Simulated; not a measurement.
One input on several machines: RPA on PBE, C20H42 (alkane series)

Program: an electronic-structure code. No other job shared the machine, and each run was timed once from launch to exit. Hardware: an Arm Neoverse N1 node (56 of its 64 cores, memory capped at 64 GiB); a node with four NVIDIA GB300 Max-Q cards and 144 Grace (Neoverse V2) cores; a node with four NVIDIA GB200 cards and 144 Grace (Neoverse V2) cores; a node with eight NVIDIA H100 80GB cards and 96 AMD EPYC 7R13 cores; an Intel Xeon 6975P-C node (Granite Rapids, 96 cores, 192 hardware threads, 360 GiB). Times and memory are rounded to two significant figures, and ratios are formed from the unrounded values. A row is a single run, so small differences between rows aren't established. System services beside the runs took up to 6 cores (rounded up). Runs with a thread on every core shared the cores with them. Precision is the program's default, which can work at lower precision in parts of a run. Card memory is the largest of readings taken every 0.4 s, so short peaks can be missed, and it isn't given for runs under about 3 s. It shows what a run took, which needn't be the least that it can run in: the program holds more work at once where threads and free memory allow. The program fits or factors the two-electron integrals of a Gaussian basis by default. It has two schemes, and a run can build a set of factors by either or by both: the log gives each set's size, with a bound on the integrals' error for one scheme and none for the other.

Commands are shown without the flags for output files and display.

```
atoms                                                                   : 62
electrons                                                               : 162
basis                                                                   : def2-svp
basis functions                                                         : 490
integral factors (in one run; the count can differ a little by machine) : 5114 (error up to 1.6e-3 eV)
```

Input:

```yaml
crystal:
  periodic: [false, false, false]
  atoms:
    - { symbol: C, position_ang: [0.0000, 0.0000, 0.0000] }
    - { symbol: H, position_ang: [0.0000, -0.6351, 0.8924] }
    - { symbol: H, position_ang: [0.0000, -0.6351, -0.8924] }
    # ... 58 more atoms, left out here ...
    - { symbol: H, position_ang: [25.1542, 0.2401, 0.0000] }
basis:
  gaussian: { orbitals: def2-svp }
hamiltonian: { xc: pbe }
correlation: { method: rpa }
scf: { lower_state_search: "off" }
```

```
                       machine share                                                              command  wall time  stage clocks  of them the mean-field stage  outside them  CPU time  SCF iterations  threads  host memory (GiB)  fullest card (GiB)          remarks
                           1 × GB200                     dft run input.yaml --backend cuda --devices 1      3.6 s         2.9 s                         2.4 s        0.71 s   2.6 min              21      144                2.5                 9.5                 
                            1 × H100                     dft run input.yaml --backend cuda --devices 1      4.0 s         2.9 s                         2.0 s         1.1 s      69 s              21       96                2.7                 9.3                 
144 threads, Grace of the GB200 node                                  dft run input.yaml --backend cpu      5.0 s         4.9 s                         2.4 s        0.12 s   8.6 min              21      144                3.0                                     
144 threads, Grace of the GB300 node                                  dft run input.yaml --backend cpu      5.1 s         5.0 s                         2.5 s        0.13 s   8.7 min              21      144                3.0                                     
                            2 × H100                     dft run input.yaml --backend cuda --devices 2      4.7 s         3.1 s                         2.3 s         1.6 s      72 s              21       96                2.9                 7.4                 
             56 threads, Neoverse N1  taskset -c 8-63 dft run input.yaml --backend cpu --max-ram 64GiB       13 s          12 s                         3.8 s        0.16 s   9.2 min              21       56                3.9                                     
            96 threads, Xeon 6975P-C                                  dft run input.yaml --backend cpu      4.7 s         4.5 s                         1.9 s        0.15 s   5.4 min              21       96                4.2                      workers unbound
```

The stage clocks are the program's own, summed: the mean-field stage and the correlated steps. The mean-field stage is one clock over all work up to the reference state: integrals, SCF, tests for a lower state where a run makes them, the wait for a card to open. The correlated steps include the solver's set-up. Outside lie the rest of start-up and exit.

SCF iterations count the mean-field evaluations that the program logged over all starts and steps, those after a first convergence included. Correlated methods freeze the cores.

«workers unbound»: the program didn't bind its workers to cores in this run.

The logs of these runs don't tell the arithmetic, which the program chooses by machine, so the machines needn't compute or store alike.

The runs on cards also kept host threads busy (see the CPU time), so differences between cards can come from their hosts too.

Among these rows the slowest by wall time (56 threads, Neoverse N1) takes 3.5 times as long as the fastest (1 × GB200). Up to 33 % of a wall time lies outside the stage clocks (2 × H100), so the wall times show the speed at the clocked work only in part. On the stage clocks alone the slowest (56 threads, Neoverse N1) takes 4.3 times as long as the fastest (1 × GB200, with 1 × H100 within 5 %). In 3 of these rows the mean-field stage takes more than half of the clocked time, so the order isn't that of the correlated steps alone.

Question: How long does the same input take on 1 × GB300 (dft run input.yaml --backend cuda --devices 1)?

Answer: 5.2 s, in 21 SCF iterations, 1.3 times the time on 1 × H100; peak host memory 2.3 GiB, 11 GiB on the fullest card. Of the wall time 4.4 s is on the stage clocks and 0.77 s outside. On the stage clocks alone it is 1.5 times that on 1 × H100 (4.4 s against 2.9 s). The mean-field stage takes 3.2 s, the correlated steps 1.2 s (against 0.88 s). The mean-field stage holds the wait for the card to open, which has no clock of its own, so a stage this short says little about the card's speed. The gap on the stage clocks between 1 × GB300 and 1 × GB200 (4.4 s against 2.9 s) wasn't traced.
